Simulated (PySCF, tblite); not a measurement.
# C₆H₃BrFO radical: geometry, infrared bands and EPR parameters

Aim: predict the infrared bands and EPR parameters of C₆H₃BrFO radical (`CC#C/C(Br)=C(/F)[C]=O`).

Programs: tblite 0.8.0 and PySCF 2.14.0, with density-fitted response routines of our own. Each step states its level of theory. These are calculated values for one molecule in the gas phase, unless marked as measured. Atoms count from 0, in the outputs and in this text.

## (1) Starting geometry

12 atoms, charge 0, multiplicity 2; geometry from: force field or distance geometry start.

Bonds of the start (Å): C0–C1 1.50, C1–C2 1.19, C2–C3 1.45, C3–Br4 1.90, C3–C5 1.33, C5–F6 1.36, C5–C7 1.46, C7–O8 1.28, C0–H9 1.11, C0–H10 1.12, C0–H11 1.10.

## (2) Relaxing the molecule with GFN2-xTB

What the job is given:

```
{"job": {"kind": "relax", "xc": "GFN2-xTB", "basis": "xTB"}, "charge": 0, "multiplicity": 2}
C      2.720200    -0.313500     0.411900
C      1.290600     0.122500     0.315900
C      0.148500     0.461100     0.260800
C     -1.233900     0.892900     0.187100
Br    -1.610800     2.711600     0.583900
C     -2.233300     0.074200    -0.110800
F     -3.493800     0.574800    -0.143700
C     -1.913700    -1.317700    -0.392600
O     -2.926600    -2.038500    -0.678800
H      3.034300    -0.822100    -0.524500
H      3.376400     0.589600     0.523300
H      2.843500    -0.935600     1.306100
```

Command:

```
$ OMP_NUM_THREADS=1 python probes_run.py task.json out
```

This one command runs all jobs of the session in turn.

**Question.** This job is followed by: GFN2-xTB harmonic vibrations, gas phase; UKS B3LYP, def2-TZVP-core on Br, pcH-1 on C F H O, non-relativistic, mean-field spin-orbit, GIAO. What will the session give for the following? strongest single infrared mode (GFN2-xTB); zero-point energy (GFN2-xTB); g(iso) (B3LYP); ⟨S²⟩; largest a(iso) (averaged by class); potential on the surface of density 0.002 e/bohr³, 1st and 99th percentile.

As calculated:

| quantity | value |
| --- | --- |
| strongest single infrared mode (GFN2-xTB) | 2204 cm⁻¹, 1270 km/mol |
| zero-point energy (GFN2-xTB) | 41.5 kcal/mol |
| g(iso) (B3LYP) | 2.01087 |
| ⟨S²⟩ | 0.768 (exact 0.75) |
| largest a(iso) (averaged by class) | 13C on C3, 69.5 MHz |
| potential on the surface of density 0.002 e/bohr³, 1st and 99th percentile | -0.67 V and 1.29 V |

What this shows: The optimisation took 60 steps and gained 1.338 eV; among the close pairs (by a distance rule), C5–C7 changed most, from 1.456 to 1.331 Å. The lowest mode is imaginary (27i cm⁻¹), so the xTB geometry is not a minimum: the zero-point energy counts the real modes alone, and all values at this geometry belong to a saddle point. The strongest single mode, at 2204 cm⁻¹, moves mainly C7. GFN2-xTB is a fitted tight-binding method: band positions and strengths are rough. Its intensities can rank the bands wrongly. C3 carries the largest spin population, 0.56 e. The isotropic g lies 8.6 ppt above the free-electron value. The hyperfine terms hold no scalar relativity, which the heavier nuclei need. The conformer search found further structures of the same energy, which may be mirror or relabelled copies of this one.

Wall-clock times with 12 atoms in the input: PySCF, 3.3 min, on one thread of Arm Neoverse V2. Time covers all that its run computed. The hosts were shared, so the times are rough.
